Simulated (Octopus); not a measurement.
# A workflow on SnH3F (SMILES [F][SnH3]), part 2 of 4

Octopus 16.4.

## (3) Energy and gradient at PZ81 LDA (scalar, in the pseudopotentials, sg15 potentials, box margin 5 angstrom, extra states 0, grid spacing 0.195 angstrom, mix field default) (run 2)

Command:

```sh
$ OMP_NUM_THREADS=1 octopus > gs.log
```

Standard output:

```text
Version                : 16.4
************************** Calculation Mode **************************
Input: [CalculationMode = gs]
Input: [SpinComponents = unpolarized]
******************************* Space ********************************
Octopus will run in 3 dimension(s).
Octopus will treat the system as periodic in 0 dimension(s).
Input: [AllElectronType = no]
Input: [PseudopotentialSet = sg15]
Reading Coordinates from Coordinates block
****************************** Species *******************************
  Species 'F'
    type             : pseudopotential
    file format      : UPF2
    valence charge   : 7.0
    atomic number    :   9
    form on file     : kleinman-bylander
    lmax             : 1
    llocal           : -1
    projectors per l : 2
    total projectors : 4
    application form : kleinman-bylander
    orbitals         :  0
    bound orbitals   :  0
  Species 'Sn'
    type             : pseudopotential
    file format      : UPF2
    valence charge   : 14.0
    atomic number    :  50
    form on file     : kleinman-bylander
    lmax             : 2
    llocal           : -1
    projectors per l : 2
    total projectors : 6
    application form : kleinman-bylander
    orbitals         :  0
    bound orbitals   :  0
  Species 'H'
    type             : pseudopotential
    file format      : UPF2
    valence charge   : 1.0
    atomic number    :   1
    form on file     : kleinman-bylander
    lmax             : 0
    llocal           : -1
    projectors per l : 2
    total projectors : 2
    application form : kleinman-bylander
    orbitals         :  0
    bound orbitals   :  0
Refinement of some symmetry elements was terminated before convergence was reached.
Some symmetry elements may remain unidentified.
***************************** Symmetries *****************************
Symmetry elements : (sigma)
Symmetry group    : Cs
Input: [CurvMethod = curv_affine]
Input: [DerivativesStencil = stencil_star]
Input: [SmearingFunction = semiconducting]
Input: [SymmetrizeDensity = no]
******************************* States *******************************
Total electronic charge  =       24.000
Number of states         =       12
States block-size        =        4
************************** Parallelization ***************************
Info: Octopus will run in *serial*
******************************** Grid ********************************
Simulation Box:
  Type = minimum
  Radius  [A] =   5.000
Main mesh:
  Spacing [A] = ( 0.195, 0.195, 0.195)    volume/point [A^3] =      0.00741
  # inner mesh =     134130
  # total mesh =     183385
  Grid Cutoff [eV] =   988.902370    Grid Cutoff [Ry] =    72.682990
Input: [StatesPack = yes]
** Warning:
**   The XCFunctional that you selected does not match the one used
**   to generate the pseudopotentials.
Input: [StatesOrthogonalization = cholesky_serial]
**************************** Theory Level ****************************
Input: [TheoryLevel = kohn_sham]
Exchange-correlation:
  Exchange
    Slater exchange (LDA)
  Correlation
    Perdew & Zunger (Modified) (LDA)
****************************** Hartree *******************************
Input: [DressedOrbitals = no]
The chosen Poisson solver is 'interpolating scaling functions'
Input: [FilterPotentials = filter_TS]
Info: Pseudopotential for F
  Radii for localized parts:
    local part     =  1.2 A
    non-local part =  1.2 A
    orbitals       =  0.0 A
Info: Pseudopotential for Sn
  Radii for localized parts:
    local part     =  1.5 A
    non-local part =  1.6 A
    orbitals       =  0.0 A
Info: Pseudopotential for H
  Radii for localized parts:
    local part     =  1.1 A
    non-local part =  0.8 A
    orbitals       =  0.0 A
Input: [RelativisticCorrection = non_relativistic]
Input: [DFTULevel = dft_u_none]
Input: [MagneticConstrain = 0]
****************** Approximate memory requirements *******************
Mesh
  global  :       1.4 MiB
  local   :       5.6 MiB
  total   :       7.0 MiB
States
  real    :      16.8 MiB (par_kpoints + par_states + par_domains)
  complex :      33.6 MiB (par_kpoints + par_states + par_domains)
Info: Generating external potential
      done.
Input: [InteractionTiming = timing_exact]
Info: Octopus initialization completed.
Info: Starting calculation mode.
Info: Allocating ground state wave-functions
      Block       1 contains       4 states:       1 -       4
      Block       2 contains       4 states:       5 -       8
      Block       3 contains       4 states:       9 -      12
Info: Ground-state allocation done.
**************************** Eigensolver *****************************
Input: [Eigensolver = cg]
Input: [Preconditioner = pre_filter]
Input: [PreconditionerFilterFactor = 0.5000]
Input: [SubspaceDiagonalization = standard]
Input: [MixField = potential] (what to mix during SCF cycles)
Input: [MixingScheme = broyden]
Info: Mixing uses    4 steps and restarts after   20 steps.
Input: [LCAOStart = lcao_states]
Input: [LCAOScaleFactor = 1.000]
Input: [LCAOMaximumOrbitalRadius = 10.58 A]
** Warning:
**   The are no atomic orbitals available, cannot do LCAO.
Info: Unnormalized total charge =     23.971973
Info: Renormalized total charge =     24.000000
Info: Setting up Hamiltonian.
Orthogonalizing wavefunctions.
Info: Ground-state restart information will be written to 'restart/gs'.
Info: SCF using real wavefunctions.
Info: Starting SCF iteration.
*********************** SCF CYCLE ITER #    1 ************************
 etot  =  1.72574465E+03 abs_ev   =  1.75E+04 rel_ev   =  1.31E+01
 ediff =        6.34E+01 abs_dens =  4.22E+01 rel_dens =  1.76E+00
Converged eigenvectors: 0
#  State  Eigenvalue [eV]  Occupation    Error
      1        4.509324    2.000000   ( 1.6E+00)
      2       55.685984    2.000000   ( 2.9E+00)
      3       57.109708    2.000000   ( 3.1E+00)
      4       57.789053    2.000000   ( 3.1E+00)
      5       59.103298    2.000000   ( 3.1E+00)
      6       59.459426    2.000000   ( 3.1E+00)
      7       60.323877    2.000000   ( 3.1E+00)
      8       60.860265    2.000000   ( 3.1E+00)
      9       61.891765    2.000000   ( 3.1E+00)
     10       62.501474    2.000000   ( 3.1E+00)
     11       63.398154    2.000000   ( 3.1E+00)
     12       64.162331    2.000000   ( 3.1E+00)
                                                                     ^
*********************** SCF CYCLE ITER #    2 ************************
 etot  = -4.21922356E+03 abs_ev   =  3.03E+03 rel_ev   =  1.78E+00
 ediff =        2.18E+02 abs_dens =  4.48E+01 rel_dens =  1.87E+00
Converged eigenvectors: 0
#  State  Eigenvalue [eV]  Occupation    Error
      1      -88.885056    2.000000   ( 3.0E-01)
      2      -85.115441    2.000000   ( 5.2E-01)
      3      -85.056507    2.000000   ( 5.1E-01)
      4      -85.036021    2.000000   ( 4.7E-01)
      5      -84.364896    2.000000   ( 5.3E-01)
      6      -83.685556    2.000000   ( 6.3E-01)
      7      -67.258526    2.000000   ( 5.4E-01)
      8      -66.072219    2.000000   ( 5.4E-01)
      9      -64.092821    2.000000   ( 6.1E-01)
     10      -57.056426    2.000000   ( 6.1E-01)
     11      -44.130194    2.000000   ( 6.5E-01)
     12      -39.377839    2.000000   ( 6.7E-01)
                                                                     ^
[eigenvalue tables of the cycles between left out]
*********************** SCF CYCLE ITER #    3 ************************
 etot  = -3.66319449E+03 abs_ev   =  4.06E+02 rel_ev   =  3.13E-01
 ediff =        2.04E+01 abs_dens =  3.50E+00 rel_dens =  1.46E-01
*********************** SCF CYCLE ITER #    4 ************************
 etot  = -3.12993558E+03 abs_ev   =  3.57E+02 rel_ev   =  3.81E-01
 ediff =        1.96E+01 abs_dens =  2.53E+00 rel_dens =  1.06E-01
*********************** SCF CYCLE ITER #    5 ************************
 etot  = -2.70722662E+03 abs_ev   =  2.22E+02 rel_ev   =  3.10E-01
 ediff =        1.55E+01 abs_dens =  3.97E+00 rel_dens =  1.65E-01
*********************** SCF CYCLE ITER #    6 ************************
 etot  = -2.84466102E+03 abs_ev   =  8.06E+01 rel_ev   =  1.01E-01
 ediff =        5.05E+00 abs_dens =  1.11E+00 rel_dens =  4.61E-02
*********************** SCF CYCLE ITER #    7 ************************
 etot  = -2.09473691E+03 abs_ev   =  4.16E+02 rel_ev   =  1.10E+00
 ediff =        2.76E+01 abs_dens =  5.32E+00 rel_dens =  2.22E-01
*********************** SCF CYCLE ITER #    8 ************************
 etot  = -2.08435287E+03 abs_ev   =  2.95E-01 rel_ev   =  7.79E-04
 ediff =        3.82E-01 abs_dens =  7.03E-01 rel_dens =  2.93E-02
*********************** SCF CYCLE ITER #    9 ************************
 etot  = -2.58142446E+03 abs_ev   =  1.99E+02 rel_ev   =  3.44E-01
 ediff =        1.83E+01 abs_dens =  5.59E+00 rel_dens =  2.33E-01
*********************** SCF CYCLE ITER #   10 ************************
 etot  = -2.43243639E+03 abs_ev   =  9.54E+01 rel_ev   =  1.97E-01
 ediff =        5.48E+00 abs_dens =  2.06E+00 rel_dens =  8.59E-02
*********************** SCF CYCLE ITER #   11 ************************
 etot  = -2.35890672E+03 abs_ev   =  3.75E+01 rel_ev   =  8.41E-02
 ediff =        2.70E+00 abs_dens =  6.82E-01 rel_dens =  2.84E-02
*********************** SCF CYCLE ITER #   12 ************************
 etot  = -2.33881083E+03 abs_ev   =  8.09E+00 rel_ev   =  1.85E-02
 ediff =        7.39E-01 abs_dens =  3.13E-01 rel_dens =  1.30E-02
*********************** SCF CYCLE ITER #   13 ************************
 etot  = -2.33577938E+03 abs_ev   =  2.07E+00 rel_ev   =  4.76E-03
 ediff =        1.11E-01 abs_dens =  1.87E-01 rel_dens =  7.78E-03
*********************** SCF CYCLE ITER #   14 ************************
 etot  = -2.33222419E+03 abs_ev   =  2.62E+00 rel_ev   =  6.06E-03
 ediff =        1.31E-01 abs_dens =  4.50E-02 rel_dens =  1.87E-03
*********************** SCF CYCLE ITER #   15 ************************
 etot  = -2.33396428E+03 abs_ev   =  6.55E-01 rel_ev   =  1.51E-03
 ediff =        6.39E-02 abs_dens =  3.24E-02 rel_dens =  1.35E-03
*********************** SCF CYCLE ITER #   16 ************************
 etot  = -2.33318081E+03 abs_ev   =  4.12E-01 rel_ev   =  9.50E-04
 ediff =        2.88E-02 abs_dens =  1.43E-02 rel_dens =  5.98E-04
*********************** SCF CYCLE ITER #   17 ************************
 etot  = -2.33298343E+03 abs_ev   =  8.10E-02 rel_ev   =  1.87E-04
 ediff =        7.25E-03 abs_dens =  2.76E-03 rel_dens =  1.15E-04
*********************** SCF CYCLE ITER #   18 ************************
 etot  = -2.33301614E+03 abs_ev   =  3.25E-02 rel_ev   =  7.52E-05
 ediff =        1.20E-03 abs_dens =  2.73E-03 rel_dens =  1.14E-04
*********************** SCF CYCLE ITER #   19 ************************
 etot  = -2.33298596E+03 abs_ev   =  5.67E-03 rel_ev   =  1.31E-05
 ediff =        1.11E-03 abs_dens =  7.59E-04 rel_dens =  3.16E-05
*********************** SCF CYCLE ITER #   20 ************************
 etot  = -2.33300432E+03 abs_ev   =  1.19E-02 rel_ev   =  2.76E-05
 ediff =        6.74E-04 abs_dens =  2.83E-04 rel_dens =  1.18E-05
*********************** SCF CYCLE ITER #   21 ************************
 etot  = -2.33300479E+03 abs_ev   =  1.79E-03 rel_ev   =  4.12E-06
 ediff =        1.76E-05 abs_dens =  1.77E-04 rel_dens =  7.39E-06
*********************** SCF CYCLE ITER #   22 ************************
 etot  = -2.33300081E+03 abs_ev   =  2.52E-03 rel_ev   =  5.83E-06
 ediff =        1.46E-04 abs_dens =  5.41E-05 rel_dens =  2.26E-06
*********************** SCF CYCLE ITER #   23 ************************
 etot  = -2.33299787E+03 abs_ev   =  2.62E-03 rel_ev   =  6.04E-06
 ediff =        1.08E-04 abs_dens =  4.26E-05 rel_dens =  1.78E-06
*********************** SCF CYCLE ITER #   24 ************************
 etot  = -2.33299660E+03 abs_ev   =  1.22E-03 rel_ev   =  2.81E-06
 ediff =        4.66E-05 abs_dens =  1.64E-05 rel_dens =  6.82E-07
Converged eigenvectors: 0
#  State  Eigenvalue [eV]  Occupation    Error
      1      -28.355917    2.000000   ( 4.3E-07)
      2      -26.218213    2.000000   ( 9.7E-07)
      3      -26.210581    2.000000   ( 7.0E-07)
      4      -26.077107    2.000000   ( 1.5E-06)
      5      -26.070674    2.000000   ( 2.2E-06)
      6      -25.513583    2.000000   ( 3.2E-06)
      7      -13.468139    2.000000   ( 3.4E-07)
      8       -9.720303    2.000000   ( 7.4E-07)
      9       -9.396067    2.000000   ( 6.7E-07)
     10       -9.388908    2.000000   ( 3.5E-07)
     11       -8.059153    2.000000   ( 6.1E-07)
     12       -8.053287    2.000000   ( 2.1E-06)
                                                                     ^
*********************** SCF CYCLE ITER #   25 ************************
 etot  = -2.33299626E+03 abs_ev   =  1.81E-04 rel_ev   =  4.17E-07
 ediff =        1.25E-05 abs_dens =  6.49E-06 rel_dens =  2.70E-07
Converged eigenvectors: 1
#  State  Eigenvalue [eV]  Occupation    Error
      1      -28.355910    2.000000   ( 6.8E-08)
      2      -26.218203    2.000000   ( 4.5E-07)
      3      -26.210572    2.000000   ( 3.5E-07)
      4      -26.077097    2.000000   ( 5.5E-07)
      5      -26.070665    2.000000   ( 2.1E-07)
      6      -25.513575    2.000000   ( 7.8E-07)
      7      -13.468132    2.000000   ( 1.5E-07)
      8       -9.720297    2.000000   ( 3.2E-07)
      9       -9.396061    2.000000   ( 2.9E-07)
     10       -9.388902    2.000000   ( 1.8E-07)
     11       -8.059148    2.000000   ( 4.1E-07)
     12       -8.053281    2.000000   ( 4.6E-07)
                                                                     ^
Info: SCF converged in   25 iterations
** Warning:
**   Some of the states are not fully converged!
Info: Number of matrix-vector products:       4525
Octopus emitted 3 warnings.
```

Wall time 19 s (1 thread of AMD EPYC 9R45 (Zen 5), shared host); peak memory 0.14 GiB.

Runs 3 to 7 aren't shown in full; the table further down has their settings and results.

[end of part 2 of 4]
